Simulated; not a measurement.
# InB3: one candidate structure, part 3 of 4

Where does InB3 go from the start given, Ni3Sn (D0_19) type (P6_3/mmc, No. 194)?

DFT PBE, scalar-relativistic, plane waves, PAW. The steps go on from the part before.

**4. Rough relaxation on the coarse mesh**

The input, input.yaml:

```yaml
crystal:
  lattice:
    - [6.2562948235, 0.0, 0.0]
    - [-3.1281474118, 5.4181102508, 0.0]
    - [0.0, 0.0, 3.0719435311]
  atoms:
    - { symbol: In, position: [0.3333333333, 0.6666666667, 0.25] }
    - { symbol: In, position: [0.6666666667, 0.3333333333, 0.75] }
    - { symbol: B, position: [0.9017541904, 0.8035083807, 0.25] }
    - { symbol: B, position: [0.0982458096, 0.9017541904, 0.75] }
    - { symbol: B, position: [0.1964916193, 0.0982458096, 0.25] }
    - { symbol: B, position: [0.0982458096, 0.1964916193, 0.75] }
    - { symbol: B, position: [0.9017541904, 0.0982458096, 0.25] }
    - { symbol: B, position: [0.8035083807, 0.9017541904, 0.75] }
basis:
  ecutwfc: 420
kpoints:
  mp_grid: { grid: [3, 3, 6] }
hamiltonian:
  xc: pbe
scf:
  occupations: { method: gaussian, width: 0.1 }
  lower_state_search: "off"
output:
  forces: true
  stress: true
  eigenvalues: true
relax:
  adjacent_minimum: "off"
  f_tol: 0.04
  max_steps: 70
  cell: { stress_tol: 0.4 }
```

The run is started by

```bash
dft run input.yaml --threads 1 --pin off --max-ram 2560MiB --backend cpu --events-out ev --progress --plain --runs-dir out
```

Log:

```text
Warning: RAYON_NUM_THREADS=1 ignored (pool sized by the plan → 1); use --threads N
Engine: dft, x86_64-unknown-linux-gnu
Pseudopotentials: kind: paw
Pseudopotential: In, paw, valence charge 13, recommended cutoff 420 eV (normal), In.paw
Pseudopotential: B, paw, valence charge 3, recommended cutoff 420 eV (normal), B.paw
Functional definition: PBE
  parameter kappa = 0.804
  parameter beta = 0.06672455060314922
  exchange = pbe_x(kappa = kappa, mu = beta*pi^2/3)
  correlation = pbe_c(beta = beta)
Crystal: 8 atoms, lattice volume = 104.131 Å³
Basis set: ecut = 420 eV, 2051 PW (Γ), exchange–correlation on 90×90×48 points (8 copies of the dense FFT grid, shifted against one another)
Bands: 30, of which v1, the nominal top of the filled ones, is band 22 counted from 1 (21 counted from 0)
Symmetry: 24 space group operations
Space group: P63/mmc (ITA 194), of the structure as read, at distance tolerance 4.7e-5 Å
k-points: 12 of 54
Non-local potential: In, projectors of the file, l = 0: 2, l = 1: 2, l = 2: 2, l = 3: 2
Non-local potential: B, projectors of the file, l = 0: 2, l = 1: 2, l = 2: 1
PAW form: soft (Blöchl's): semilocal exchange-correlation on the pseudo side does not see the compensation charge
PAW one-centre angular grid: In, 590 points (default); XC on 64 Gauss nodes
PAW one-centre angular grid: B, 110 points (default); XC on 64 Gauss nodes
Initial density: superposition of atomic densities (neutral atoms: chi_scale 0, normalization atom), corrected by the library's trained network
Initial wavefunctions: pseudopotential atomic-orbital guess
Functional: x = pbe(κ = 0.804, μ = 0.2195149727645171), c = pbe(β = 0.06672455060314922)
SCF iter   1: F=—  HF=-12123.118298 eV  |F-HF|=—  |Δ(HF+E_count)|=         —  Δρ=8.21e-3  dr2=1.17e-1  ethr=1.77e-3  ⟨swp⟩=5.8  Hψ=1661  notcnv=0  defer=2
preconditioner: auto → Kerker (q_TF=auto, 2.363 Å⁻¹)  [metal: Δε(μ)=0.015 eV  Ē_g=12.518 eV  σ=0.100 eV  W_gap=0.08  n_scr=32 (ndim 8)  ℏωp=24.1 eV  f_vac=0.000  D(μ)=3.76/eV (n_scr^D=32)]
SCF iter   2: F=—  HF=-12123.094808 eV  |F-HF|=—  |Δ(HF+E_count)|=   2.35e-2  Δρ=4.85e-3  dr2=4.04e-2  ethr=2.65e-4  ⟨swp⟩=1.0  Hψ=456  notcnv=0  defer=3
SCF iter   3: F=—  HF=-12123.083012 eV  |F-HF|=—  |Δ(HF+E_count)|=   1.18e-2  Δρ=7.16e-4  dr2=7.67e-4  ethr=9.18e-5  ⟨swp⟩=2.0  Hψ=453  notcnv=0  defer=3
SCF iter   4: F=—  HF=-12123.082985 eV  |F-HF|=—  |Δ(HF+E_count)|=   2.71e-5  Δρ=2.69e-4  dr2=1.05e-4  ethr=1.74e-6  ⟨swp⟩=2.5  Hψ=541  notcnv=0  defer=3
SCF iter   5: F=—  HF=-12123.082977 eV  |F-HF|=—  |Δ(HF+E_count)|=   8.12e-6  Δρ=6.18e-5  dr2=6.31e-6  ethr=2.39e-7  ⟨swp⟩=2.0  Hψ=581  notcnv=0  defer=3
SCF iter   6: F=—  HF=-12123.082971 eV  |F-HF|=—  |Δ(HF+E_count)|=   6.04e-6  Δρ=1.84e-5  dr2=4.29e-7  ethr=1.43e-8  ⟨swp⟩=2.2  Hψ=553  notcnv=0  defer=3
SCF iter   7: F=-12123.082971 eV  HF=-12123.082971 eV  |F-HF|=1.94e-9  |Δ(HF+E_count)|=   9.36e-8  Δρ=4.14e-6  dr2=1.78e-8  ethr=2.27e-10  ⟨swp⟩=9.3  Hψ=1627  notcnv=0
SCF 1 converged in 7 iterations: F = -12123.082971 eV  dr2 = 1.78e-8
relax step   1: F+E_penalty+E_count = -12123.08297060 eV  Δ(F+E_penalty+E_count) = +0.000e0 eV  max|allowed force component| = 2.745e-1 eV/Å  Δτ_max = 0.0000 Å  P = -0.981 GPa  Ω = 104.131 Å³  (7 SCF iters, dr2 threshold 1.00e-7 eV, accepted)
Crystal: 8 atoms, lattice volume = 100.726 Å³
Basis set: ecut = 420 eV, 1997 PW (Γ), exchange–correlation on 90×90×48 points (8 copies of the dense FFT grid, shifted against one another)
Initial density: handed on by an earlier stage of this run
Initial wavefunctions: those handed on with the density
iter 1 solved again at ethr=1.76e-4 eV; its pass at ethr=3.10e-3 eV (dr2=7.74e-2 eV) is discarded
SCF iter   1: F=—  HF=-12123.127893 eV  |F-HF|=—  |Δ(HF+E_count)|=         —  Δρ=5.50e-3  dr2=7.74e-2  ethr=1.76e-4  ⟨swp⟩=1.2  Hψ=1839  notcnv=0
preconditioner: auto → Kerker (q_TF=auto, 2.377 Å⁻¹)  [metal: Δε(μ)=0.038 eV  Ē_g=12.688 eV  σ=0.100 eV  W_gap=0.21  n_scr=32 (ndim 8)  ℏωp=24.5 eV  f_vac=0.000  D(μ)=5.51/eV (n_scr^D=68)]
SCF iter   2: F=—  HF=-12123.117485 eV  |F-HF|=—  |Δ(HF+E_count)|=   1.04e-2  Δρ=1.97e-3  dr2=9.56e-3  ethr=1.76e-4  ⟨swp⟩=1.1  Hψ=361  notcnv=0
SCF iter   3: F=—  HF=-12123.115780 eV  |F-HF|=—  |Δ(HF+E_count)|=   1.71e-3  Δρ=4.64e-4  dr2=5.14e-4  ethr=2.17e-5  ⟨swp⟩=1.1  Hψ=361  notcnv=0
SCF iter   4: F=—  HF=-12123.115679 eV  |F-HF|=—  |Δ(HF+E_count)|=   1.01e-4  Δρ=1.61e-4  dr2=2.40e-5  ethr=1.17e-6  ⟨swp⟩=1.9  Hψ=402  notcnv=0
SCF iter   5: F=—  HF=-12123.115678 eV  |F-HF|=—  |Δ(HF+E_count)|=   7.92e-7  Δρ=3.21e-5  dr2=1.17e-6  ethr=5.45e-8  ⟨swp⟩=1.8  Hψ=414  notcnv=0
SCF iter   6: F=-12123.115678 eV  HF=-12123.115678 eV  |F-HF|=1.99e-8  |Δ(HF+E_count)|=   3.58e-7  Δρ=7.25e-6  dr2=7.60e-8  ethr=1.82e-9  ⟨swp⟩=5.0  Hψ=1345  notcnv=0
SCF 2 converged in 6 iterations: F = -12123.115678 eV  dr2 = 7.60e-8
relax step   2: F+E_penalty+E_count = -12123.11567816 eV  Δ(F+E_penalty+E_count) = -3.271e-2 eV  max|allowed force component| = 1.417e-1 eV/Å  Δτ_max = 0.0197 Å  P = +0.424 GPa  Ω = 100.726 Å³  energy of the carried Pulay correction = +3.142e-3 eV  (6 SCF iters, dr2 threshold 8.00e-7 eV, accepted)
Crystal: 8 atoms, lattice volume = 97.632 Å³
Basis set: ecut = 420 eV, 1901 PW (Γ), exchange–correlation on 90×90×48 points (8 copies of the dense FFT grid, shifted against one another)
iter 1 solved again at ethr=2.40e-4 eV; its pass at ethr=3.10e-3 eV (dr2=1.06e-1 eV) is discarded
SCF iter   1: F=—  HF=-12123.141466 eV  |F-HF|=—  |Δ(HF+E_count)|=         —  Δρ=6.03e-3  dr2=1.05e-1  ethr=2.40e-4  ⟨swp⟩=1.3  Hψ=1905  notcnv=0
preconditioner: auto → Kerker (q_TF=auto, 2.389 Å⁻¹)  [metal: Δε(μ)=0.045 eV  Ē_g=12.795 eV  σ=0.100 eV  W_gap=0.25  n_scr=32 (ndim 8)  ℏωp=24.9 eV  f_vac=0.000  D(μ)=4.57/eV (n_scr^D=32)]
SCF iter   2: F=—  HF=-12123.127111 eV  |F-HF|=—  |Δ(HF+E_count)|=   1.44e-2  Δρ=2.21e-3  dr2=1.38e-2  ethr=2.40e-4  ⟨swp⟩=1.1  Hψ=361  notcnv=0
SCF iter   3: F=—  HF=-12123.124768 eV  |F-HF|=—  |Δ(HF+E_count)|=   2.34e-3  Δρ=5.60e-4  dr2=5.12e-4  ethr=3.14e-5  ⟨swp⟩=1.2  Hψ=362  notcnv=0
SCF iter   4: F=—  HF=-12123.124633 eV  |F-HF|=—  |Δ(HF+E_count)|=   1.34e-4  Δρ=1.54e-4  dr2=2.19e-5  ethr=1.16e-6  ⟨swp⟩=1.9  Hψ=397  notcnv=0
SCF iter   5: F=—  HF=-12123.124630 eV  |F-HF|=—  |Δ(HF+E_count)|=   3.42e-6  Δρ=3.17e-5  dr2=1.07e-6  ethr=4.97e-8  ⟨swp⟩=2.3  Hψ=509  notcnv=0
SCF iter   6: F=-12123.124630 eV  HF=-12123.124630 eV  |F-HF|=1.21e-8  |Δ(HF+E_count)|=   3.83e-7  Δρ=5.88e-6  dr2=3.97e-8  ethr=1.82e-9  ⟨swp⟩=5.2  Hψ=1372  notcnv=0
SCF 3 converged in 6 iterations: F = -12123.124630 eV  dr2 = 3.97e-8
relax step   3: F+E_penalty+E_count = -12123.12463033 eV  Δ(F+E_penalty+E_count) = -8.952e-3 eV  max|allowed force component| = 9.940e-2 eV/Å  Δτ_max = 0.0198 Å  P = +1.004 GPa  Ω = 97.632 Å³  energy of the carried Pulay correction = +6.090e-3 eV  (6 SCF iters, dr2 threshold 8.00e-7 eV, accepted)
Crystal: 8 atoms, lattice volume = 98.225 Å³
Basis set: ecut = 420 eV, 1913 PW (Γ), exchange–correlation on 90×90×48 points (8 copies of the dense FFT grid, shifted against one another)
iter 1 solved again at ethr=8.07e-5 eV; its pass at ethr=3.10e-3 eV (dr2=3.55e-2 eV) is discarded
SCF iter   1: F=—  HF=-12123.131643 eV  |F-HF|=—  |Δ(HF+E_count)|=         —  Δρ=2.97e-3  dr2=3.61e-2  ethr=8.07e-5  ⟨swp⟩=1.4  Hψ=1486  notcnv=0
preconditioner: auto → Kerker (q_TF=auto, 2.387 Å⁻¹)  [metal: Δε(μ)=0.068 eV  Ē_g=12.801 eV  σ=0.100 eV  W_gap=0.37  n_scr=32 (ndim 8)  ℏωp=24.9 eV  f_vac=0.000  D(μ)=4.97/eV (n_scr^D=44)]
SCF iter   2: F=—  HF=-12123.126551 eV  |F-HF|=—  |Δ(HF+E_count)|=   5.09e-3  Δρ=1.13e-3  dr2=5.88e-3  ethr=8.07e-5  ⟨swp⟩=1.1  Hψ=361  notcnv=0
SCF iter   3: F=—  HF=-12123.125460 eV  |F-HF|=—  |Δ(HF+E_count)|=   1.09e-3  Δρ=3.47e-4  dr2=9.71e-5  ethr=1.34e-5  ⟨swp⟩=1.8  Hψ=411  notcnv=0
SCF iter   4: F=—  HF=-12123.125432 eV  |F-HF|=—  |Δ(HF+E_count)|=   2.87e-5  Δρ=4.93e-5  dr2=2.15e-6  ethr=2.21e-7  ⟨swp⟩=2.1  Hψ=590  notcnv=0
SCF iter   5: F=-12123.125432 eV  HF=-12123.125432 eV  |F-HF|=2.59e-8  |Δ(HF+E_count)|=   2.40e-7  Δρ=1.49e-5  dr2=3.33e-7  ethr=1.82e-9  ⟨swp⟩=5.9  Hψ=1485  notcnv=0
SCF 4 converged in 5 iterations: F = -12123.125432 eV  dr2 = 3.33e-7
relax step   4: F+E_penalty+E_count = -12123.12543188 eV  Δ(F+E_penalty+E_count) = -8.015e-4 eV  max|allowed force component| = 1.156e-1 eV/Å  Δτ_max = 0.0086 Å  P = -0.423 GPa  Ω = 98.225 Å³  energy of the carried Pulay correction = +5.518e-3 eV  (5 SCF iters, dr2 threshold 8.00e-7 eV, accepted)
Crystal: 8 atoms, lattice volume = 97.932 Å³
iter 1 solved again at ethr=2.31e-5 eV; its pass at ethr=3.10e-3 eV (dr2=1.02e-2 eV) is discarded
SCF iter   1: F=—  HF=-12123.129448 eV  |F-HF|=—  |Δ(HF+E_count)|=         —  Δρ=1.59e-3  dr2=1.04e-2  ethr=2.31e-5  ⟨swp⟩=1.2  Hψ=1436  notcnv=0
preconditioner: auto → Kerker (q_TF=auto, 2.388 Å⁻¹)  [metal: Δε(μ)=0.116 eV  Ē_g=12.808 eV  σ=0.100 eV  W_gap=0.45  n_scr=32 (ndim 8)  ℏωp=24.9 eV  f_vac=0.000  D(μ)=5.12/eV (n_scr^D=44)]
SCF iter   2: F=—  HF=-12123.128042 eV  |F-HF|=—  |Δ(HF+E_count)|=   1.41e-3  Δρ=5.50e-4  dr2=1.46e-3  ethr=2.31e-5  ⟨swp⟩=1.1  Hψ=361  notcnv=0
SCF iter   3: F=—  HF=-12123.127778 eV  |F-HF|=—  |Δ(HF+E_count)|=   2.64e-4  Δρ=1.73e-4  dr2=3.73e-5  ethr=3.31e-6  ⟨swp⟩=1.8  Hψ=405  notcnv=0
SCF iter   4: F=—  HF=-12123.127759 eV  |F-HF|=—  |Δ(HF+E_count)|=   1.88e-5  Δρ=3.98e-5  dr2=1.08e-6  ethr=8.48e-8  ⟨swp⟩=2.1  Hψ=486  notcnv=0
SCF iter   5: F=-12123.127759 eV  HF=-12123.127759 eV  |F-HF|=5.37e-9  |Δ(HF+E_count)|=  5.42e-10  Δρ=7.69e-6  dr2=9.13e-8  ethr=1.82e-9  ⟨swp⟩=5.2  Hψ=1368  notcnv=0
SCF 5 converged in 5 iterations: F = -12123.127759 eV  dr2 = 9.13e-8
relax step   5: F+E_penalty+E_count = -12123.12775917 eV  Δ(F+E_penalty+E_count) = -2.327e-3 eV  max|allowed force component| = 1.165e-2 eV/Å  Δτ_max = 0.0035 Å  P = +0.066 GPa  Ω = 97.932 Å³  energy of the carried Pulay correction = +5.800e-3 eV  (5 SCF iters, dr2 threshold 8.00e-7 eV, accepted)
Initial wavefunctions: pseudopotential atomic-orbital guess (no wavefunctions were taken with the density)
iter 1 solved again at ethr=6.23e-8 eV; its pass at ethr=3.10e-3 eV (dr2=2.74e-5 eV) is discarded
SCF iter   1: F=—  HF=-12123.123234 eV  |F-HF|=—  |Δ(HF+E_count)|=         —  Δρ=1.26e-4  dr2=2.35e-6  ethr=6.23e-8  ⟨swp⟩=3.3  Hψ=2572  notcnv=0
preconditioner: auto → Kerker (q_TF=auto, 2.388 Å⁻¹)  [metal: Δε(μ)=0.053 eV  Ē_g=12.815 eV  σ=0.100 eV  W_gap=0.28  n_scr=32 (ndim 8)  ℏωp=24.9 eV  f_vac=0.000  D(μ)=5.15/eV (n_scr^D=44)]
SCF iter   2: F=—  HF=-12123.123237 eV  |F-HF|=—  |Δ(HF+E_count)|=   3.48e-6  Δρ=6.47e-5  dr2=5.49e-7  ethr=5.34e-9  ⟨swp⟩=2.1  Hψ=545  notcnv=0
SCF iter   3: F=—  HF=-12123.123240 eV  |F-HF|=—  |Δ(HF+E_count)|=   2.18e-6  Δρ=1.44e-5  dr2=4.49e-8  ethr=1.25e-9  ⟨swp⟩=3.0  Hψ=649  notcnv=0
SCF iter   4: F=-12123.123240 eV  HF=-12123.123240 eV  |F-HF|=5.46e-11  |Δ(HF+E_count)|=   1.02e-7  Δρ=1.23e-6  dr2=1.60e-9  ethr=1.16e-11  ⟨swp⟩=3.9  Hψ=1601  notcnv=0
SCF 6 converged in 4 iterations: F = -12123.123240 eV  dr2 = 1.60e-9
relax step   6: F+E_penalty+E_count = -12123.12323966 eV  Δ(F+E_penalty+E_count) = +4.520e-3 eV  max|allowed force component| = 1.010e-2 eV/Å  Δτ_max = 0.0000 Å  P = +0.017 GPa  Ω = 97.932 Å³  stress off target by 2.30e-1 GPa  SCF on the basis re-selected at this cell (its energy is not comparable with the rows above)  (4 SCF iters)
basis re-selected at this cell: Δ(F+E_penalty+E_count) = +4.520e-3 eV, ΔP = -0.049 GPa vs the last step (what re-selecting the basis moved, of the pressure what is left beyond the Pulay correction that the steps carried, after the strain that the cell walked since its last selection, with what the two solves' SCF thresholds leave and, on support functions, any second-order correction that the steps lacked; it is no measure of the basis error at this ecutwfc). This SCF's stress stands 2.30e-1 GPa from its target on what of the cell is left free (relax.cell.stress_tol is 4.00e-1 GPa) and its largest allowed force component is 1.01e-2 eV/Å (relax.f_tol is 4.00e-2 eV/Å): within both
SCF converged after 4 iterations
Free energy (F): -12123.123240 eV
Harris-Foulkes:  -12123.123240 eV  (|F-HF|=5.46e-11)
Internal energy: -12123.097487 eV  (E = F + TS)
E sigma→0 (E₀):  -12123.110363 eV
Entropy (-TS):   -0.025753 eV (-3.219 meV/atom)
Fermi energy:    9.616631 eV
--- Per-component energies (eV) ---
  E_band       = 2.731392
  E_kinetic    = 764.256005
  E_local      = -2364.340291  (includes V_loc(G=0)·N_el)
  E_nonlocal   = 805.149934
  E_hartree    = 918.014062
  E_xc         = -621.248820
  E_vxc        = -424.270164  (∫ρ·V_xc dr)
  E_paw        = -8775.863150  (= ΣΔE_a)
  E_vpaw       = -614.092589  (= ΣTr[D̂ρ^β])
  E_aug_tail   = 0.000032  (compensation charges beyond the density's cutoff)
  E_ewald      = -2849.065260
  E_smearing   = -0.025753  (= −TS)
  E_closure    = -0.000000  (closes the sum)
  Σ components = -12123.123240   (vs F -12123.123240, Δ=0.00e0)
--- Forces (eV/Å), atoms counted from 1 ---
  atom   1  In     0.00000000     0.00000000    -0.00000000
  atom   2  In    -0.00000000    -0.00000000     0.00000000
  atom   3  B     -0.00000000     0.01009787    -0.00000000
  atom   4  B     -0.00874501     0.00504894    -0.00000000
  atom   5  B     -0.00874501    -0.00504894     0.00000000
  atom   6  B      0.00000000    -0.01009787     0.00000000
  atom   7  B      0.00874501    -0.00504894     0.00000000
  atom   8  B      0.00874501     0.00504894     0.00000000
  max |Σ_I F_I| component: 5.55e-17 eV/Å
--- Stress (GPa, compression-positive) ---
       -0.089371       0.000000       0.000000
        0.000000      -0.089371       0.000000
        0.000000       0.000000       0.229859
  P = ⅓ Tr σ = 0.0170 GPa (0.170 kbar)
--- Band table (eV; the first three rows and the last of 12) ---
  k-point 0: bands = ["-6.4476", "-4.9606", "-4.9216", "-4.6791", "-4.6791", "-4.6428", "-4.6428", "-4.4916", "-4.4916", "-4.4586", "-4.4586", "0.1886", "0.1886", "1.0344", "3.8920", "4.0887", "4.0887", "4.6157", "8.8916", "9.6303", "9.6303", "9.7605", "10.7434", "10.7434", "11.4876", "12.0983", "12.0983", "14.7652", "15.3240", "15.3240"]
  k-point 1: bands = ["-6.1065", "-4.8102", "-4.7660", "-4.6769", "-4.6769", "-4.6390", "-4.6390", "-4.5441", "-4.5441", "-4.5272", "-4.5272", "0.4889", "0.4889", "1.4854", "1.8624", "4.3779", "4.3779", "5.1239", "8.0488", "8.0488", "10.0817", "10.5989", "10.8196", "10.8196", "11.9049", "13.1161", "13.1161", "13.2387", "15.2180", "15.2180"]
  k-point 2: bands = ["-5.1117", "-4.7288", "-4.7288", "-4.7025", "-4.7025", "-4.5881", "-4.5881", "-4.5879", "-4.5879", "-4.5095", "-4.4215", "-0.9572", "1.3757", "1.3757", "2.8693", "4.3266", "4.3266", "6.4550", "6.8996", "6.8996", "8.3881", "10.1203", "10.1203", "10.8953", "12.8642", "13.1484", "13.8096", "13.8096", "14.0609", "14.0609"]
  k-point 11: bands = ["-4.7673", "-4.7673", "-4.7600", "-4.7600", "-4.6289", "-4.6289", "-4.6041", "-4.6041", "-4.3421", "-4.3421", "-3.2219", "-3.2219", "2.3919", "2.3919", "2.4961", "2.4961", "6.5829", "6.5829", "7.8280", "7.8280", "8.1901", "8.1901", "9.1971", "9.1971", "12.4542", "12.4542", "12.9929", "12.9929", "14.7264", "14.7264"]
--- Relaxed structure (5 steps of the walk, 5 accepted, 1 SCFs on fresh bases) ---
  F+E_penalty+E_count = -12123.12323966 eV   max|allowed force component| = 1.010e-2 eV/Å   (the final SCF, on the basis selected at the relaxed cell)
  cell:  # Å, volume = 97.9319 Å³
    - [6.086352837851724, 2.8083223141001667e-11, 0.0]
    - [-3.0431764189501833, 5.270936173961062, 0.0]
    - [0.0, 0.0, 3.0526647696480897]
  atoms:
    - { symbol: In, position: [0.3333333333333334, 0.6666666666666667, 0.25000000000000006] }
    - { symbol: In, position: [0.666666666666667, 0.33333333333333326, 0.75] }
    - { symbol: B, position: [0.8976485525721545, 0.7952971051443085, 0.25000000000000006] }
    - { symbol: B, position: [0.10235144742784569, 0.8976485525721541, 0.75] }
    - { symbol: B, position: [0.2047028948556915, 0.10235144742784576, 0.25000000000000006] }
    - { symbol: B, position: [0.10235144742784578, 0.20470289485569151, 0.75] }
    - { symbol: B, position: [0.8976485525721546, 0.10235144742784572, 0.25000000000000006] }
    - { symbol: B, position: [0.7952971051443085, 0.8976485525721541, 0.75] }
```

It took 8.6 s on 1 thread of an x86-64 CPU, shared host; peak memory 0.44 GiB.

Step by step:

| step | energy from step 1 (eV/cell) | largest force component (eV/Å) | pressure (GPa) | volume (Å³) |
| --- | --- | --- | --- | --- |
| 1 | 0.0000 | 0.2745 | -0.98 | 104.13 |
| 2 | -0.0327 | 0.1417 | 0.42 | 100.73 |
| 3 | -0.0417 | 0.0994 | 1.00 | 97.63 |
| 4 | -0.0425 | 0.1156 | -0.42 | 98.22 |
| 5 | -0.0448 | 0.0117 | 0.07 | 97.93 |
| 6 | -0.0403 | 0.0101 | 0.02 | 97.93 |

Step 1 is the start. Step 6 repeats the geometry before it on a plane-wave basis chosen anew for that cell, so its energy need not be comparable with the rows above.

|  | before | after | change |
| --- | --- | --- | --- |
| a (Å) | 6.256 | 6.086 | -2.7 % |
| b (Å) | 6.256 | 6.086 | -2.7 % |
| c (Å) | 3.072 | 3.053 | -0.6 % |
| volume (Å³/atom) | 13.02 | 12.24 | -6.0 % |
| shortest distance (Å) | 1.844 | 1.869 | +1.3 % |
| space group (0.01 Å) | P6_3/mmc | P6_3/mmc | same |

The run keeps the 24 symmetry operations of the start, so it could not have lowered the symmetry.

[end of part 3 of 4]
